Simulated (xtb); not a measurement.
# ZnCl2 (SMILES [Cl][Zn][Cl]): GFN1-xTB

Wanted: a structure relaxation of ZnCl2. 

The results are computed with xtb 6.7.1 later snapshot.

1 further run of the same task is left out (set aside as unsound or not needed).

## Step 1: The system as given

The species is ZnCl2 (3 atoms), meant as a singlet with charge 0. SMILES: `[Cl][Zn][Cl]`. All atoms were displaced at random from a relaxed shape. The run starts from this shape.

Bond lengths: Cl1–Zn2 2.237 Å, Zn2–Cl3 2.120 Å. Angles: Cl1–Zn2–Cl3 137.5°.

## Step 2: A geometry optimisation at GFN1-xTB

detailed.inp reads:

```
$opt
   engine=inertial
$end
```

mol.coord reads:

```
$coord
     -3.468781274363      1.020792258000     -1.631287179822  cl
      0.296724796089      0.874206202513      0.285575411953  zn
      2.950693960036     -1.924005756526      1.373490741901  cl
$end
```

Command:

```
xtb -I detailed.inp --opt tight --gfn 1 -- mol.coord > mol.out 2> xtb.err
```

Log:

```text
* xtb version 6.7.1
[...]
          :  # basis functions                  24          :
[...]
          :  # electrons                        16          :
[...]
          :  Hamiltonian                  GFN1-xTB          :
[...]
          :  net charge                          0          :
          :  unpaired electrons                  0          :
[...]
   *** convergence criteria satisfied after 8 iterations ***
[...]
   *** GEOMETRY OPTIMIZATION CONVERGED AFTER 64 CYCLES ***
[...]
   *** convergence criteria satisfied after 3 iterations ***
[...]
         ::                     SUMMARY                     ::
         :::::::::::::::::::::::::::::::::::::::::::::::::::::
         :: total energy              -9.379965717896 Eh    ::
         :: gradient norm              0.000636820555 Eh/a0 ::
         :: HOMO-LUMO gap              5.446296916401 eV    ::
         ::.................................................::
         :: SCC energy                -9.394191125363 Eh    ::
         :: -> electrostatic           0.012427008205 Eh    ::
         :: repulsion energy           0.015143199087 Eh    ::
         :: dispersion energy         -0.000917791620 Eh    ::
         :: halogen bond corr.         0.000000000000 Eh    ::
         :: add. restraining           0.000000000000 Eh    ::
         :: total charge               0.000000000000 e     ::
         :::::::::::::::::::::::::::::::::::::::::::::::::::::
[...]
         8        2.0000           -0.4722494             -12.8506 (HOMO)
         9                         -0.2721017              -7.4043 (LUMO)
[...]
     #   Z sym  total        # sym  WBO       # sym  WBO       # sym  WBO
 ---------------------------------------------------------------------------
     1  17      1.225 --     2      1.058     3      0.167
     2  30      2.117 --     3      1.059     1      1.058
     3  17      1.226 --     2      1.059     1      0.167
 ---------------------------------------------------------------------------
[...]
          | TOTAL ENERGY               -9.379965717896 Eh   |
          | GRADIENT NORM               0.000636820555 Eh/α |
          | HOMO-LUMO GAP               5.446296916401 eV   |
           -------------------------------------------------
[...]
```

Standard error:

```text
normal termination of xtb
```

Run time: 0.11 s. Hardware: 1 thread of Arm Neoverse V2, shared host.

Step by step:

```csv
step,energy from the first frame kept (eV)
0,0.0000
3,-0.0186
6,-0.0541
9,-0.1128
12,-0.1662
15,-0.1678
18,-0.1710
21,-0.1744
24,-0.1767
27,-0.1791
30,-0.1836
33,-0.1907
36,-0.2011
39,-0.2168
42,-0.2367
45,-0.2405
48,-0.2439
51,-0.2478
54,-0.2520
57,-0.2560
60,-0.2584
63,-0.2585
64,-0.2585
```

After the run. Bond lengths: Cl1–Zn2 2.069 Å, Zn2–Cl3 2.067 Å. Angles: Cl1–Zn2–Cl3 179.6°.

## Step 3: What came out

Level: GFN1-xTB.

| quantity | value |
| --- | --- |
| total energy at the end | -9.37997 Eh |
| dipole moment | 0.03 D |
| HOMO energy | -12.85 eV |
| LUMO energy | -7.40 eV |
| HOMO–LUMO gap | 5.45 eV |
| dispersion energy | -2.41 kJ/mol |

In words: At the final geometry: Bond lengths: Cl1–Zn2 2.069 Å, Zn2–Cl3 2.067 Å. Angles: Cl1–Zn2–Cl3 179.6°. The optimisation took 64 steps and changed the energy by -0.258 eV. Mulliken charges run from -0.27 on Cl1 to +0.54 on Zn2.
